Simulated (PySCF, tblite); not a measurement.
# C₇H₁₃P: geometry, infrared bands and NMR shifts

What infrared bands and NMR shifts should C₇H₁₃P (`C=CP1CCCCC1`) show?

Computed with tblite 0.8.0 and PySCF 2.14.0, with density-fitted response routines of our own, on a single molecule in the gas phase. Atoms count from 0, in the outputs and in this text.

## (1) The molecule as given

21 atoms, charge 0, multiplicity 1; geometry from: force field or distance geometry start.

Bonds of the start (Å): C0–C1 1.34, C1–P2 1.83, P2–C3 1.85, C3–C4 1.53, C4–C5 1.53, C5–C6 1.53, C6–C7 1.53, C7–P2 1.84, C0–H8 1.09, C0–H9 1.07, C1–H10 1.10, C3–H11 1.11, C3–H12 1.09, C4–H13 1.09, C4–H14 1.11, C5–H15 1.11, C5–H16 1.09, C6–H17 1.09, C6–H18 1.10, C7–H19 1.10, C7–H20 1.09.

## (2) Optimising the geometry with GFN2-xTB

The job: settings as JSON, then the geometry in Å.

```
{"job": {"kind": "relax", "xc": "GFN2-xTB", "basis": "xTB"}, "charge": 0, "multiplicity": 1}
C      3.420800     0.340400    -0.565300
C      2.368300    -0.489800    -0.489800
P      0.707600     0.080700    -0.992800
C      0.234500     1.141700     0.446700
C     -1.279600     1.341900     0.512500
C     -2.059500     0.034900     0.695800
C     -1.802700    -0.983900    -0.419900
C     -0.325100    -1.376800    -0.533200
H      3.316500     1.359300    -0.923600
H      4.402300     0.015500    -0.272200
H      2.535200    -1.510800    -0.128000
H      0.567700     0.665500     1.390700
H      0.733800     2.104500     0.381600
H     -1.510100     2.015600     1.335800
H     -1.629300     1.851400    -0.406700
H     -1.790900    -0.405800     1.678600
H     -3.125600     0.264200     0.742500
H     -2.174000    -0.592300    -1.369200
H     -2.394200    -1.883600    -0.198500
H      0.015700    -1.809600     0.417300
H     -0.220300    -2.146100    -1.302500
```

The run is started by

```bash
> OMP_NUM_THREADS=1 python probes_run.py task.json out
```

The driver reads the jobs from task.json and runs them one after another.

**Question.** This job is followed by: GFN2-xTB harmonic vibrations, gas phase; GIAO PBE0/pcSseg-1 NMR shielding, non-relativistic, gas phase. Predict these results of the whole session: strongest single infrared mode (GFN2-xTB); zero-point energy (GFN2-xTB); ¹³C shifts against TMS (PBE0/pcSseg-1, means over atoms taken as alike); ¹H shifts against TMS (PBE0/pcSseg-1, means over atoms taken as alike); ³¹P shifts against H3PO4 (PBE0/pcSseg-1); surface potential, least and greatest.

As calculated:

```
                                                               quantity                                   value
                              strongest single infrared mode (GFN2-xTB)                   2971 cm⁻¹, 116 km/mol
                                           zero-point energy (GFN2-xTB)                          113.6 kcal/mol
¹³C shifts against TMS (PBE0/pcSseg-1, means over atoms taken as alike)      154.1, 133.6, 34.3, 32.3, 28.7 ppm
 ¹H shifts against TMS (PBE0/pcSseg-1, means over atoms taken as alike)  6.73, 6.09, 5.74, 1.75, 1.71, 1.42 ppm
                               ³¹P shifts against H3PO4 (PBE0/pcSseg-1)                               -66.7 ppm
                                  surface potential, least and greatest                      -1.17 V and 0.70 V
```

**Reading.** The optimisation took 50 steps and gained 0.089 eV; among the close pairs (by a distance rule), C0–C1 changed most, from 1.343 to 1.323 Å. The lowest mode is imaginary (56i cm⁻¹), so the xTB geometry is not a minimum. The strongest single mode, at 2971 cm⁻¹, has its largest shares on H14, H17 and H15 (the list is cut at 3 atoms). GFN2-xTB is a fitted tight-binding method: band positions and strengths are rough. Its intensities can rank the bands wrongly. The most deshielded carbon is C1 (alkene CH), at 154.1 ppm: the olefinic region. The most deshielded hydrogen is H10 (hydrogen on an alkene CH), at 6.73 ppm: attached to an sp2 carbon and in the plane of the double bond.

Wall time with 21 atoms in the input: PBE0/pcSseg-1 NMR shielding in PySCF, 45 s, on one thread of Arm Neoverse V1. The hosts were shared with other jobs, which can slow a run.
